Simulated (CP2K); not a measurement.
# C3H10PSi− (SMILES C[Si](C)(C)[PH-]), step by step

Aim: energy and gradient (MNDO), then energy and forces, then energy and gradient, then energy and forces, then energy and forces, then energy and gradient of C3H10PSi−. 

The results are computed with CP2K 2026.2.

4 further runs of the same task are left out: 2 that didn't finish, 2 set aside as unsound or not needed.

**1. The structure to begin with**

C3H10PSi−: 15 atoms, total charge -1, spin state singlet. SMILES: `C[Si](C)(C)[PH-]`. One bond was lengthened or shortened from a relaxed shape.

Bond lengths: C1–Si2 1.932 Å, Si2–C3 1.932 Å, Si2–C4 1.913 Å, Si2–P5 1.943 Å, C1–H6 1.087 Å, C1–H7 1.088 Å, C1–H8 1.086 Å, C3–H9 1.087 Å, C3–H10 1.086 Å, C3–H11 1.088 Å, C4–H12 1.087 Å, C4–H13 1.085 Å, C4–H14 1.085 Å, P5–H15 1.362 Å. Some angles: C1–Si2–C3 101.2°, C1–Si2–C4 103.8°, C1–Si2–P5 117.5°, C3–Si2–C4 103.8°, C3–Si2–P5 117.5°, C4–Si2–P5 111.2°, Si2–C1–H6 110.5°, Si2–C1–H7 112.4°, Si2–C1–H8 110.6°, Si2–C3–H9 110.4°.

**2. Energy and gradient at MNDO (run 1)**

job.inp

```
&GLOBAL
 PROJECT job
 RUN_TYPE ENERGY_FORCE
 PRINT_LEVEL MEDIUM
&END GLOBAL
&FORCE_EVAL
 METHOD QUICKSTEP
 &DFT
  CHARGE -1
  &QS
   METHOD MNDO
   EPS_DEFAULT 1.0E-10
   &SE
    &COULOMB
     CUTOFF [angstrom] 50
     RC_RANGE [angstrom] 0
    &END COULOMB
    &EXCHANGE
     CUTOFF [angstrom] 50
     RC_RANGE [angstrom] 0
    &END EXCHANGE
   &END SE
  &END QS
  &POISSON
   PERIODIC NONE
   POISSON_SOLVER ANALYTIC
  &END POISSON
  &SCF
   SCF_GUESS ATOMIC
   EPS_SCF 1.0E-07
   MAX_SCF 150
   ADDED_MOS 4
   &DIAGONALIZATION
    ALGORITHM STANDARD
   &END DIAGONALIZATION
   &MIXING
    METHOD DIRECT_P_MIXING
    ALPHA 0.4
   &END MIXING
  &END SCF
  &PRINT
   &MOMENTS
    PERIODIC F
    REFERENCE COM
    MAX_MOMENT 1
   &END MOMENTS
   &MO ON
    ENERGIES T
    OCCUPATION_NUMBERS T
    NDIGITS 6
    &EACH
     QS_SCF 0
    &END EACH
    ADD_LAST NUMERIC
   &END MO
   &HIRSHFELD OFF
   &END HIRSHFELD
  &END PRINT
 &END DFT
 &SUBSYS
  &CELL
   ABC 14.3 14.9 14.2
   PERIODIC NONE
  &END CELL
  &COORD
   SCALED T
   C    0.38960070   0.48817581   0.50848134
   Si   0.52097063   0.50284560   0.48058345
   C    0.57525594   0.49283218   0.60473768
   C    0.55455804   0.39246507   0.42066514
   P    0.55718783   0.60534366   0.40431014
   H    0.36393776   0.54481205   0.54921162
   H    0.37547902   0.42737312   0.54844683
   H    0.34889930   0.48538185   0.44395176
   H    0.55585734   0.55024292   0.64772782
   H    0.65110070   0.49169191   0.60056866
   H    0.55273217   0.43247916   0.64139824
   H    0.53404545   0.33454023   0.46237641
   H    0.52117972   0.38720332   0.35227218
   H    0.62955035   0.38930668   0.40953275
   H    0.52339902   0.66545977   0.46810239
  &END COORD
 &END SUBSYS
 &PRINT
  &FORCES ON
  &END FORCES
 &END PRINT
&END FORCE_EVAL
```

Command:

```sh
$ OMP_NUM_THREADS=1 cp2k.psmp -i job.inp -o job.out
```

The program printed:

```text
CP2K| version string:                                       CP2K version 2026.2
[...]
 GLOBAL| Method name                                                        CP2K
[...]
 GLOBAL| Run type                                                   ENERGY_FORCE
[...]
                             - Atoms:                                         15
[...]
                             - Spherical basis functions:                     30
[...]
 Number of electrons:                                                         32
[...]
     1 P_Mix/Diag. 0.40E+00    0.0     0.86668003       -19.9478979788 -1.99E+01
[...]
    24 DIIS/Diag.  0.46E-07    0.0     0.00000009       -28.3417644717 -2.84E-14
  *** SCF run converged in    24 steps ***
  Core-core repulsion energy [eV]:                           2199.00644047112428
  Core Hamiltonian energy [eV]:                             -1188.87033543720804
  Two-electron integral energy [eV]:                        -3562.70947448996640
  Electronic energy [eV]:                                   -2970.22507268219169
  Total energy [eV]:                                         -771.21863221106707
  Atomic reference energy [eV]:                               769.16625734358149
  Heat of formation [kcal/mol]:                               -47.32889255049636
[...]
 SE_DIPOLE| Moment [Debye]          2.21741245       4.61169905      -4.55232553
 SE_DIPOLE| Derivative [a.u.]       0.00000000       0.00000000       0.00000000
 ENERGY| Total FORCE_EVAL ( QS ) energy [hartree]            -28.341764471682751
 FORCES| Atomic forces [hartree/bohr]
 FORCES|   Atom     x               y               z               |f|
 FORCES|      1  4.35130272E-02  9.69509608E-03 -1.16584441E-02   4.60792551E-02
 FORCES|      2 -1.79088620E-02 -7.37923918E-02  3.83163359E-02   8.50540182E-02
 FORCES|      3 -1.61582834E-02  8.17615783E-03 -4.23835034E-02   4.60901404E-02
 FORCES|      4 -1.06959262E-02  4.07922342E-02  1.87524342E-02   4.61526055E-02
 FORCES|      5 -4.10665720E-03  3.25738924E-02  6.57546759E-03   3.34837255E-02
 FORCES|      6 -4.11773144E-03  1.10836858E-02  8.22206506E-03   1.44016026E-02
 FORCES|      7 -1.19097686E-03 -1.13111704E-02  6.71993340E-03   1.32105453E-02
 FORCES|      8 -6.57564914E-03 -1.21999972E-03 -1.25136098E-02   1.41886571E-02
 FORCES|      9 -4.55314348E-03  1.11885613E-02  7.81765848E-03   1.43885650E-02
 FORCES|     10  1.40430110E-02 -9.26699157E-04 -1.90241207E-03   1.42015527E-02
 FORCES|     11 -4.48614656E-03 -1.13561763E-02  5.23481231E-03   1.32850108E-02
 FORCES|     12 -4.00449545E-03 -1.17202336E-02  8.13112961E-03   1.48160429E-02
 FORCES|     13 -7.63439497E-03 -1.04675149E-03 -1.33449168E-02   1.54099475E-02
[...]
```

It took 1.1 s on 1 thread of Intel Xeon Platinum 8488C (Sapphire Rapids), shared host; peak memory 0.19 GiB.

**3. Energy and forces at MNDO (run 2)**

molecule.inp

```
&GLOBAL
  PROJECT_NAME molecule
  RUN_TYPE ENERGY_FORCE
  PRINT_LEVEL MEDIUM
&END GLOBAL

&FORCE_EVAL
  METHOD QUICKSTEP
  &DFT
    CHARGE -1
    &QS
      METHOD MNDO
      EPS_DEFAULT 1.0E-10
      &SE
        &COULOMB
          CUTOFF [angstrom] 50
          RC_RANGE [angstrom] 0
        &END COULOMB
        &EXCHANGE
          CUTOFF [angstrom] 50
          RC_RANGE [angstrom] 0
        &END EXCHANGE
      &END SE
    &END QS
    # cluster boundary conditions
    &POISSON
      PERIODIC NONE
      POISSON_SOLVER ANALYTIC
    &END POISSON
    &SCF
      SCF_GUESS ATOMIC
      EPS_SCF 1.0E-07
      MAX_SCF 150
      ADDED_MOS 4
      &DIAGONALIZATION
        ALGORITHM STANDARD
      &END DIAGONALIZATION
      &MIXING
        METHOD DIRECT_P_MIXING
        ALPHA 0.4
      &END MIXING
    &END SCF
    &PRINT
      &MOMENTS
        PERIODIC F
        REFERENCE COM
        MAX_MOMENT 1
      &END MOMENTS
      &MO ON
        ENERGIES T
        OCCUPATION_NUMBERS T
        NDIGITS 6
        &EACH
          QS_SCF 0
        &END EACH
        ADD_LAST NUMERIC
      &END MO
      &HIRSHFELD OFF
      &END HIRSHFELD
    &END PRINT
  &END DFT
  &SUBSYS
    &CELL
      ABC 14.3 15 14.2
      PERIODIC NONE
    &END CELL
    &COORD
      SCALED T
      C    0.38960070   0.48542703   0.50848134
      Si   0.52097063   0.49999903   0.48058345
      C    0.57525594   0.49005237   0.60473768
      C    0.55455804   0.39035437   0.42066514
      P    0.55919951   0.60746897   0.40007366
      H    0.36393776   0.54168570   0.54921162
      H    0.37547902   0.42502970   0.54844683
      H    0.34889930   0.48265170   0.44395176
      H    0.55585734   0.54708037   0.64772782
      H    0.65110070   0.48891970   0.60056866
      H    0.55273217   0.43010170   0.64139824
      H    0.53404545   0.33281570   0.46237641
      H    0.52117972   0.38512770   0.35227218
      H    0.62955035   0.38721703   0.40953275
      H    0.52541070   0.66718430   0.46386592
    &END COORD
  &END SUBSYS
  &PRINT
    &FORCES ON
    &END FORCES
  &END PRINT
&END FORCE_EVAL
```

Command:

```sh
$ OMP_NUM_THREADS=1 cp2k.psmp -i molecule.inp -o molecule.out
```

The program printed:

```text
CP2K| version string:                                       CP2K version 2026.2
[...]
 GLOBAL| Method name                                                        CP2K
[...]
 GLOBAL| Run type                                                   ENERGY_FORCE
[...]
                             - Atoms:                                         15
[...]
                             - Spherical basis functions:                     30
[...]
 Number of electrons:                                                         32
[...]
     1 P_Mix/Diag. 0.40E+00    0.0     0.86689182       -19.9727260520 -2.00E+01
[...]
    27 DIIS/Diag.  0.77E-07    0.0     0.00000010       -28.3437502554  7.11E-15
  *** SCF run converged in    27 steps ***
  Core-core repulsion energy [eV]:                           2182.25059681280209
  Core Hamiltonian energy [eV]:                             -1187.63490406415667
  Two-electron integral energy [eV]:                        -3531.77672176336728
  Electronic energy [eV]:                                   -2953.52326494584076
  Total energy [eV]:                                         -771.27266813303845
  Atomic reference energy [eV]:                               769.16625734358149
  Heat of formation [kcal/mol]:                               -48.57499061248592
[...]
 SE_DIPOLE| Moment [Debye]          2.26190806       4.84360622      -4.64946439
 SE_DIPOLE| Derivative [a.u.]       0.00000000       0.00000000       0.00000000
 ENERGY| Total FORCE_EVAL ( QS ) energy [hartree]            -28.343750255362664
 FORCES| Atomic forces [hartree/bohr]
 FORCES|   Atom     x               y               z               |f|
 FORCES|      1  4.46021290E-02  1.03943270E-02 -1.24523262E-02   4.74600081E-02
 FORCES|      2 -9.16709216E-03 -4.33879689E-02  1.98164170E-02   4.85720270E-02
 FORCES|      3 -1.61719284E-02  8.84576063E-03 -4.37447105E-02   4.74697635E-02
 FORCES|      4 -1.06938568E-02  4.19232979E-02  1.86950921E-02   4.71320267E-02
 FORCES|      5 -1.35728547E-02  1.48115904E-03  2.65112468E-02   2.98205034E-02
 FORCES|      6 -3.99152375E-03  1.10853054E-02  8.15627185E-03   1.43297254E-02
 FORCES|      7 -1.06105285E-03 -1.13116955E-02  6.69517845E-03   1.31873312E-02
 FORCES|      8 -6.56870028E-03 -1.20057558E-03 -1.25232315E-02   1.41922701E-02
 FORCES|      9 -4.57366190E-03  1.11869695E-02  7.67544929E-03   1.43170944E-02
 FORCES|     10  1.40462126E-02 -9.08070611E-04 -1.91372508E-03   1.42050351E-02
 FORCES|     11 -4.54169214E-03 -1.13613560E-02  5.11439231E-03   1.32613871E-02
 FORCES|     12 -4.01974000E-03 -1.16064634E-02  8.15557401E-03   1.47438696E-02
 FORCES|     13 -7.62184163E-03 -9.81498072E-04 -1.33275687E-02   1.53844043E-02
[...]
```

Run time: 1.1 s. Hardware: 1 thread of Intel Xeon Platinum 8488C (Sapphire Rapids), shared host; peak memory 0.19 GiB.

**4. Energy and forces at MNDO (run 3)**

gas.inp

```
&GLOBAL
    PROJECT_NAME gas
    RUN_TYPE ENERGY_FORCE
    PRINT_LEVEL MEDIUM
&END GLOBAL
&FORCE_EVAL
    METHOD Quickstep
    &DFT
        CHARGE -1
        &QS
            METHOD MNDO
            EPS_DEFAULT 1.0E-10
            &SE
                &COULOMB
                    CUTOFF [angstrom] 50
                    RC_RANGE [angstrom] 0
                &END COULOMB
                &EXCHANGE
                    CUTOFF [angstrom] 50
                    RC_RANGE [angstrom] 0
                &END EXCHANGE
            &END SE
        &END QS
        &POISSON
            PERIODIC NONE
            POISSON_SOLVER ANALYTIC
        &END POISSON
        &SCF
            SCF_GUESS ATOMIC
            EPS_SCF 1.0E-07
            MAX_SCF 150
            ADDED_MOS 4
            &DIAGONALIZATION
                ALGORITHM STANDARD
            &END DIAGONALIZATION
            &MIXING
                METHOD DIRECT_P_MIXING
                ALPHA 0.4
            &END MIXING
        &END SCF
        &PRINT
            &MOMENTS
                PERIODIC F
                REFERENCE COM
                MAX_MOMENT 1
            &END MOMENTS
            &MO ON
                ENERGIES T
                OCCUPATION_NUMBERS T
                NDIGITS 6
                &EACH
                    QS_SCF 0
                &END EACH
                ADD_LAST NUMERIC
            &END MO
            &HIRSHFELD OFF
            &END HIRSHFELD
        &END PRINT
    &END DFT
    &SUBSYS
        &CELL
            ABC 14.3 15.1 14.2
            PERIODIC NONE
        &END CELL
        &COORD
            SCALED T
            C    0.38960070   0.48271467   0.50848134
            Si   0.52097063   0.49719017   0.48058345
            C    0.57525594   0.48730937   0.60473768
            C    0.55455804   0.38827162   0.42066514
            P    0.56121112   0.60956613   0.39583711
            H    0.36393776   0.53860076   0.54921162
            H    0.37547902   0.42271732   0.54844683
            H    0.34889930   0.47995772   0.44395176
            H    0.55585734   0.54395970   0.64772782
            H    0.65110070   0.48618421   0.60056866
            H    0.55273217   0.42775573   0.64139824
            H    0.53404545   0.33111401   0.46237641
            H    0.52117972   0.38307957   0.35227218
            H    0.62955035   0.38515507   0.40953275
            H    0.52742231   0.66888599   0.45962937
        &END COORD
    &END SUBSYS
    &PRINT
        &FORCES ON
        &END FORCES
    &END PRINT
&END FORCE_EVAL
```

Command:

```sh
$ OMP_NUM_THREADS=1 cp2k.psmp -i gas.inp > gas.out 2>&1
```

The program printed:

```text
CP2K| version string:                                       CP2K version 2026.2
[...]
 GLOBAL| Method name                                                        CP2K
[...]
 GLOBAL| Run type                                                   ENERGY_FORCE
[...]
                             - Atoms:                                         15
[...]
                             - Spherical basis functions:                     30
[...]
 Number of electrons:                                                         32
[...]
     1 P_Mix/Diag. 0.40E+00    0.0     0.86706496       -19.9909959930 -2.00E+01
[...]
    23 DIIS/Diag.  0.40E-07    0.0     0.00000007       -28.3388487200 -2.42E-13
  *** SCF run converged in    23 steps ***
  Core-core repulsion energy [eV]:                           2166.28326811841589
  Core Hamiltonian energy [eV]:                             -1186.38540023081305
  Two-electron integral energy [eV]:                        -3502.07431692039700
  Electronic energy [eV]:                                   -2937.42255869101155
  Total energy [eV]:                                         -771.13929057259566
  Atomic reference energy [eV]:                               769.16625734358149
  Heat of formation [kcal/mol]:                               -45.49923075650251
[...]
 SE_DIPOLE| Moment [Debye]          2.29132684       5.01992509      -4.71467192
 SE_DIPOLE| Derivative [a.u.]       0.00000000       0.00000000       0.00000000
 ENERGY| Total FORCE_EVAL ( QS ) energy [hartree]            -28.338848719992448
 FORCES| Atomic forces [hartree/bohr]
 FORCES|   Atom     x               y               z               |f|
 FORCES|      1  4.54392573E-02  1.09447965E-02 -1.30958660E-02   4.85388132E-02
 FORCES|      2 -3.45343572E-03 -2.27815392E-02  7.68851046E-03   2.42906966E-02
 FORCES|      3 -1.61553067E-02  9.37400326E-03 -4.48104485E-02   4.85473188E-02
 FORCES|      4 -1.06677410E-02  4.28287113E-02  1.86021589E-02   4.78971766E-02
 FORCES|      5 -1.98384113E-02 -1.96842238E-02  3.97330591E-02   4.85772294E-02
 FORCES|      6 -3.89132632E-03  1.10911650E-02  8.10556485E-03   1.42778340E-02
 FORCES|      7 -9.58004137E-04 -1.13184624E-02  6.67828125E-03   1.31766765E-02
 FORCES|      8 -6.56963821E-03 -1.18531694E-03 -1.25368898E-02   1.42034759E-02
 FORCES|      9 -4.59132250E-03  1.11903113E-02  7.56328959E-03   1.42655760E-02
 FORCES|     10  1.40573564E-02 -8.93222232E-04 -1.92090042E-03   1.42160815E-02
 FORCES|     11 -4.58795823E-03 -1.13718927E-02  5.02071075E-03   1.32505412E-02
 FORCES|     12 -4.03345628E-03 -1.15134150E-02  8.17781669E-03   1.46868711E-02
 FORCES|     13 -7.61414268E-03 -9.31480933E-04 -1.33213387E-02   1.53720815E-02
[...]
```

It took 1.1 s on 1 thread of Intel Xeon Platinum 8488C (Sapphire Rapids), shared host; peak memory 0.19 GiB.

**5. Energy and gradient at MNDO (run 4)**

qs.inp

```
&GLOBAL
 PROJECT_NAME qs
 RUN_TYPE ENERGY_FORCE
 PRINT_LEVEL MEDIUM
&END GLOBAL
&FORCE_EVAL
 METHOD QUICKSTEP
 &DFT
  CHARGE -1
  MULTIPLICITY 1
  &QS
   METHOD MNDO
   EPS_DEFAULT 1.0E-10
   &SE
    &COULOMB
     CUTOFF [angstrom] 50
     RC_RANGE [angstrom] 0
    &END COULOMB
    &EXCHANGE
     CUTOFF [angstrom] 50
     RC_RANGE [angstrom] 0
    &END EXCHANGE
   &END SE
  &END QS
  &POISSON
   PERIODIC NONE
   POISSON_SOLVER ANALYTIC
  &END POISSON
  &SCF
   SCF_GUESS ATOMIC
   EPS_SCF 1.0E-07
   MAX_SCF 150
   ADDED_MOS 4
   &DIAGONALIZATION
    ALGORITHM STANDARD
   &END DIAGONALIZATION
   &MIXING
    METHOD DIRECT_P_MIXING
    ALPHA 0.4
   &END MIXING
  &END SCF
  &PRINT
   &MOMENTS
    PERIODIC F
    REFERENCE COM
    MAX_MOMENT 1
   &END MOMENTS
   &MO ON
    ENERGIES T
    OCCUPATION_NUMBERS T
    NDIGITS 6
    &EACH
     QS_SCF 0
    &END EACH
    ADD_LAST NUMERIC
   &END MO
   &HIRSHFELD OFF
   &END HIRSHFELD
  &END PRINT
 &END DFT
 &SUBSYS
  &CELL
   ABC [angstrom] 14.3 15.2 14.2
   PERIODIC NONE
  &END CELL
  &COORD
   SCALED T
   C    0.38960070   0.48003796   0.50848134
   Si   0.52097063   0.49441822   0.48058345
   C    0.57525594   0.48460243   0.60473768
   C    0.55455804   0.38621625   0.42066514
   P    0.56322280   0.61163572   0.39160056
   H    0.36393776   0.53555638   0.54921162
   H    0.37547902   0.42043533   0.54844683
   H    0.34889930   0.47729914   0.44395176
   H    0.55585734   0.54088007   0.64772782
   H    0.65110070   0.48348467   0.60056866
   H    0.55273217   0.42544059   0.64139824
   H    0.53404545   0.32943467   0.46237641
   H    0.52117972   0.38105836   0.35227218
   H    0.62955035   0.38312020   0.40953275
   H    0.52943399   0.67056533   0.45539282
  &END COORD
 &END SUBSYS
 &PRINT
  &FORCES ON
  &END FORCES
 &END PRINT
&END FORCE_EVAL
```

Command:

```sh
$ OMP_NUM_THREADS=1 cp2k.psmp qs.inp > qs.out
```

The program printed:

```text
CP2K| version string:                                       CP2K version 2026.2
[...]
 GLOBAL| Method name                                                        CP2K
[...]
 GLOBAL| Run type                                                   ENERGY_FORCE
[...]
                             - Atoms:                                         15
[...]
                             - Spherical basis functions:                     30
[...]
 Number of electrons:                                                         32
[...]
     1 P_Mix/Diag. 0.40E+00    0.0     0.86720310       -20.0045175968 -2.00E+01
[...]
    24 DIIS/Diag.  0.51E-07    0.0     0.00000007       -28.3293556387 -8.53E-14
  *** SCF run converged in    24 steps ***
  Core-core repulsion energy [eV]:                           2151.04254106862936
  Core Hamiltonian energy [eV]:                             -1185.11184621361235
  Two-electron integral energy [eV]:                        -3473.62333109636393
  Electronic energy [eV]:                                   -2921.92351176179409
  Total energy [eV]:                                         -770.88097069316484
  Atomic reference energy [eV]:                               769.16625734358149
  Heat of formation [kcal/mol]:                               -39.54223234898403
[...]
 SE_DIPOLE| Moment [Debye]          2.30443715       5.13967274      -4.74548594
 SE_DIPOLE| Derivative [a.u.]       0.00000000       0.00000000       0.00000000
 ENERGY| Total FORCE_EVAL ( QS ) energy [hartree]            -28.329355638685321
 FORCES| Atomic forces [hartree/bohr]
 FORCES|   Atom     x               y               z               |f|
 FORCES|      1  4.60625133E-02  1.13693106E-02 -1.36040350E-02   4.93567231E-02
 FORCES|      2 -1.86345968E-05 -9.59128373E-03  3.58762109E-04   9.59800922E-03
 FORCES|      3 -1.61195349E-02  9.78226369E-03 -4.56209873E-02   4.93640210E-02
 FORCES|      4 -1.06222213E-02  4.35484800E-02  1.84805455E-02   4.84853819E-02
 FORCES|      5 -2.36788753E-02 -3.32904581E-02  4.78660044E-02   6.29293104E-02
 FORCES|      6 -3.81259634E-03  1.11002467E-02  8.06775704E-03   1.42421933E-02
 FORCES|      7 -8.77868559E-04 -1.13313262E-02  6.66849067E-03   1.31771915E-02
 FORCES|      8 -6.57623078E-03 -1.17417500E-03 -1.25543782E-02   1.42210376E-02
 FORCES|      9 -4.60698641E-03  1.11974422E-02  7.47624364E-03   1.42302935E-02
 FORCES|     10  1.40749829E-02 -8.82170765E-04 -1.92567081E-03   1.42334668E-02
 FORCES|     11 -4.62655264E-03 -1.13875605E-02  4.94999725E-03   1.32508111E-02
 FORCES|     12 -4.04652811E-03 -1.14365348E-02  8.19935330E-03   1.46423397E-02
 FORCES|     13 -7.61100535E-03 -8.95470648E-04 -1.33247547E-02   1.53713486E-02
[...]
```

It took 1.2 s on 1 thread of Intel Xeon Platinum 8488C (Sapphire Rapids), shared host; peak memory 0.19 GiB.

(Part 1 of 2 ends here.)
